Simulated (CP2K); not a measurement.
Runs of CP2K 2026.2 on NaLaMnMoO6. The typed cell holds 10 atoms: a = 5.432 Å, b = 5.507 Å, c = 5.716 Å, α = 64.76°, β = 88.96°, γ = 63.78°. The cell was built by a generator and needn't be a form met in nature.

```csv
level,pressure (GPa),moment (μB)
RPBE,4.9,5.00
PBEsol,(a),5.00
r2SCAN,-1.0,5.00
LDA,-6.0,4.99
```

Alike in all rows: task band structure; potentials or basis POTENTIAL_UZH Na GTH-PBE-q9, Mo GTH-PBE-q14, O GTH-PBE-q6; GTH_POTENTIALS La GTH-PBE-q11, Mn GTH-PBE-q15; TZVP-MOLOPT-PBE-GTH, TZVP-MOLOPT-SR-GTH basis; spin collinear, ferromagnetic start; cell as given; k mesh 6 × 6 × 5; smearing fermi-dirac 0.05 eV.

Estimate the missing entries.

(a) -2.6.

Caveats: the potentials were made for another functional, which shifts forces and pressure; the basis of atomic orbitals isn't converged, which shifts pressures, moduli and gaps; a cell with one magnetic atom can't hold antiferromagnetic order, which such compounds often take.

Time and hardware: 4 timed runs behind this (inputs of 10 atoms) took 4.3 to 17 min of wall time each, on 6 MPI ranks of AMD EPYC 7R43 (Zen 3) or Intel Xeon 6975P-C (Granite Rapids). The hosts were shared, so the times are rough.
